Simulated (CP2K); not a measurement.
# PM3 run of CH6AlBSSe (SMILES C[Se][AlH][BH]S)

Aim: the energy change on altering one bond length of CH6AlBSSe at PM3, from 2 runs. 

The results are computed with CP2K 2026.2.

3 further runs of the same task are left out: 3 set aside as unsound or not needed.

### Step 1. Starting point

The species is CH6AlBSSe (11 atoms), meant as a singlet with charge 0. SMILES: `C[Se][AlH][BH]S`. The shape comes from a force field and isn't a relaxed structure. This is one conformer, not always the lowest.

Bond lengths: C1–Se2 1.881 Å, Se2–Al3 2.387 Å, Al3–B4 2.092 Å, B4–S5 1.933 Å, C1–H6 1.134 Å, C1–H7 1.128 Å, C1–H8 1.159 Å, Al3–H9 1.665 Å, B4–H10 1.119 Å, S5–H11 1.390 Å. Some angles: C1–Se2–Al3 91.4°, Se2–Al3–B4 122.3°, Al3–B4–S5 115.9°, Se2–C1–H6 112.5°, Se2–C1–H7 112.9°, Se2–C1–H8 111.6°, Se2–Al3–H9 119.9°, B4–Al3–H9 117.8°, Al3–B4–H10 121.4°, S5–B4–H10 122.5°.

### Step 2. A single-point energy at PM3

File qs.inp:

```
&FORCE_EVAL
 METHOD Quickstep
 &DFT
  CHARGE 0
  MULTIPLICITY 1
  # Quickstep
  &QS
   METHOD PM3
   EPS_DEFAULT 1.0E-10
   &SE
    &COULOMB
     CUTOFF [angstrom] 50
     RC_RANGE [angstrom] 0
    &END
    &EXCHANGE
     CUTOFF [angstrom] 50
     RC_RANGE [angstrom] 0
    &END
   &END
  &END
  # isolated system
  &POISSON
   PERIODIC NONE
   POISSON_SOLVER ANALYTIC
  &END
  &SCF
   SCF_GUESS ATOMIC
   EPS_SCF 1.0E-06
   MAX_SCF 150
   ADDED_MOS 8
   &DIAGONALIZATION
    ALGORITHM STANDARD
   &END
   &MIXING
    METHOD DIRECT_P_MIXING
    ALPHA 0.4
   &END
  &END
  &PRINT
   &MOMENTS
    PERIODIC F
    REFERENCE COM
    MAX_MOMENT 1
   &END
   &MO ON
    ENERGIES T
    OCCUPATION_NUMBERS T
    NDIGITS 6
    &EACH
     QS_SCF 0
    &END
    ADD_LAST NUMERIC
   &END
   &HIRSHFELD OFF
   &END
  &END
 &END
 # atoms, cell and kinds
 &SUBSYS
  &CELL
   ABC [angstrom] 15.7 13 14.9
   PERIODIC NONE
  &END
  &COORD
   SCALED T
   C    0.38619745   0.49698462   0.58302349
   Se   0.46346497   0.38651538   0.57947315
   Al   0.58167516   0.50162308   0.57161409
   B    0.62856688   0.55744615   0.44955369
   S    0.56639490   0.51615385   0.34352685
   H    0.31742038   0.47046154   0.58551342
   H    0.39658599   0.54924615   0.64243289
   H    0.39221656   0.54879231   0.52001678
   H    0.63035669   0.53898462   0.66539262
   H    0.68257962   0.61348462   0.44709060
   H    0.61894268   0.43073846   0.33460738
  &END
 &END
&END

&GLOBAL
 PROJECT_NAME qs
 RUN_TYPE ENERGY
 PRINT_LEVEL MEDIUM
&END
```

Run with:

```bash
OMP_NUM_THREADS=1 cp2k.psmp -i qs.inp -o qs.out
```

What it wrote, shortened:

```text
CP2K| version string:                                       CP2K version 2026.2
[...]
 GLOBAL| Method name                                                        CP2K
[...]
 GLOBAL| Run type                                                         ENERGY
[...]
                             - Atoms:                                         11
[...]
                             - Spherical basis functions:                     26
[...]
 Number of electrons:                                                         28
[...]
     1 P_Mix/Diag. 0.40E+00    0.0     0.85116155       -20.6312796115 -2.06E+01
[...]
    33 DIIS/Diag.  0.46E-06    0.0     0.00000093       -25.5970115691  2.61E-12
  *** SCF run converged in    33 steps ***
  Core-core repulsion energy [eV]:                           1432.24045720235199
  Core Hamiltonian energy [eV]:                             -1056.71814394320563
  Two-electron integral energy [eV]:                        -2144.10484129434053
  Electronic energy [eV]:                                   -2128.77056459037613
  Total energy [eV]:                                         -696.53010738802391
  Atomic reference energy [eV]:                               700.40518728571601
  Heat of formation [kcal/mol]:                                89.36147241325023
[...]
 SE_DIPOLE| Moment [Debye]         -2.12672298      -1.66385527      -1.45108485
 SE_DIPOLE| Derivative [a.u.]       0.00000000       0.00000000       0.00000000
 ENERGY| Total FORCE_EVAL ( QS ) energy [hartree]            -25.597011569119530
[...]
```

Run time: 0.95 s. Hardware: 1 thread of Intel Xeon 6975P-C (Granite Rapids), shared host; peak memory 0.18 GiB.

### Step 3. The distorted shape, same level

File molecule.inp:

```
&GLOBAL
 PROJECT_NAME molecule
 RUN_TYPE ENERGY
 PRINT_LEVEL MEDIUM
&END GLOBAL

&FORCE_EVAL
 METHOD QUICKSTEP
 &DFT
  &QS
   METHOD PM3
   EPS_DEFAULT 1.0E-10
   &SE
    &COULOMB
     CUTOFF [angstrom] 50
     RC_RANGE [angstrom] 0
    &END COULOMB
    &EXCHANGE
     CUTOFF [angstrom] 50
     RC_RANGE [angstrom] 0
    &END EXCHANGE
   &END SE
  &END QS
  # isolated system
  &POISSON
   PERIODIC NONE
   POISSON_SOLVER ANALYTIC
  &END POISSON
  &SCF
   SCF_GUESS ATOMIC
   EPS_SCF 1.0E-06
   MAX_SCF 150
   ADDED_MOS 8
   &DIAGONALIZATION
    ALGORITHM STANDARD
   &END DIAGONALIZATION
   &MIXING
    METHOD DIRECT_P_MIXING
    ALPHA 0.4
   &END MIXING
  &END SCF
  &PRINT
   &MOMENTS
    PERIODIC F
    REFERENCE COM
    MAX_MOMENT 1
   &END MOMENTS
   &MO ON
    ENERGIES T
    OCCUPATION_NUMBERS T
    NDIGITS 6
    &EACH
     QS_SCF 0
    &END EACH
    ADD_LAST NUMERIC
   &END MO
   &HIRSHFELD OFF
   &END HIRSHFELD
  &END PRINT
 &END DFT
 &SUBSYS
  # box in angstrom
  &CELL
   ABC 15.7 13 15.1
   PERIODIC NONE
  &END CELL
  &COORD
   SCALED T
   C    0.38619745   0.49698462   0.57566387
   Se   0.46346497   0.38651538   0.57216056
   Al   0.58167516   0.50162308   0.56440560
   B    0.62856688   0.55744615   0.44396189
   S    0.56639490   0.51615385   0.33933937
   H    0.31742038   0.47046154   0.57812083
   H    0.40281949   0.58060492   0.66946195
   H    0.39221656   0.54879231   0.51349169
   H    0.63035669   0.53898462   0.65694202
   H    0.68257962   0.61348462   0.44153142
   H    0.61894268   0.43073846   0.33053805
  &END COORD
 &END SUBSYS
&END FORCE_EVAL
```

Run with:

```bash
OMP_NUM_THREADS=1 cp2k.psmp molecule.inp > molecule.out
```

What it wrote, shortened:

```text
CP2K| version string:                                       CP2K version 2026.2
[...]
 GLOBAL| Method name                                                        CP2K
[...]
 GLOBAL| Run type                                                         ENERGY
[...]
                             - Atoms:                                         11
[...]
                             - Spherical basis functions:                     26
[...]
 Number of electrons:                                                         28
[...]
     1 P_Mix/Diag. 0.40E+00    0.0     0.86453155       -20.7407941798 -2.07E+01
[...]
    31 DIIS/Diag.  0.11E-06    0.0     0.00000090       -25.4828559920 -1.45E-12
  *** SCF run converged in    31 steps ***
  Core-core repulsion energy [eV]:                           1410.78729825251185
  Core Hamiltonian energy [eV]:                             -1051.54570599904810
  Two-electron integral energy [eV]:                        -2105.33073682730856
  Electronic energy [eV]:                                   -2104.21107441270260
  Total energy [eV]:                                         -693.42377616019064
  Atomic reference energy [eV]:                               700.40518728571601
  Heat of formation [kcal/mol]:                               160.99517794994583
[...]
 SE_DIPOLE| Moment [Debye]         -2.19112514      -1.53757511      -1.27775092
 SE_DIPOLE| Derivative [a.u.]       0.00000000       0.00000000       0.00000000
 ENERGY| Total FORCE_EVAL ( QS ) energy [hartree]            -25.482855992019587
[...]
```

Wall time 0.97 s (1 thread of Intel Xeon 6975P-C (Granite Rapids), shared host); peak memory 0.19 GiB.

### Step 4. What came out

Level: PM3.

| quantity | value |
| --- | --- |
| first shape: total energy | -25.59701 Eh |
| first shape: dipole moment | 3.07 D |
| first shape: HOMO energy | -8.84 eV |
| first shape: LUMO energy | -3.81 eV |
| first shape: HOMO–LUMO gap | 5.03 eV |
| first shape: heat of formation | 89.4 kcal/mol |
| distorted shape: total energy | -25.48286 Eh |
| distorted shape: dipole moment | 2.97 D |
| distorted shape: HOMO energy | -8.75 eV |
| distorted shape: LUMO energy | -3.81 eV |
| distorted shape: HOMO–LUMO gap | 4.94 eV |
| distorted shape: heat of formation | 161.0 kcal/mol |
| energy change with the C1–H7 bond stretched from 1.128 to 1.804 Å | 3.106 eV |

In words: One bond (distorted shape) is far stretched, which a spin-restricted single reference describes badly. With the C1–H7 bond stretched from 1.128 to 1.804 Å the energy rises by 3.11 eV (300 kJ/mol). The first shape isn't relaxed at this level, so the change isn't measured from a minimum. A restricted reference can't describe the breaking bond well at this length.
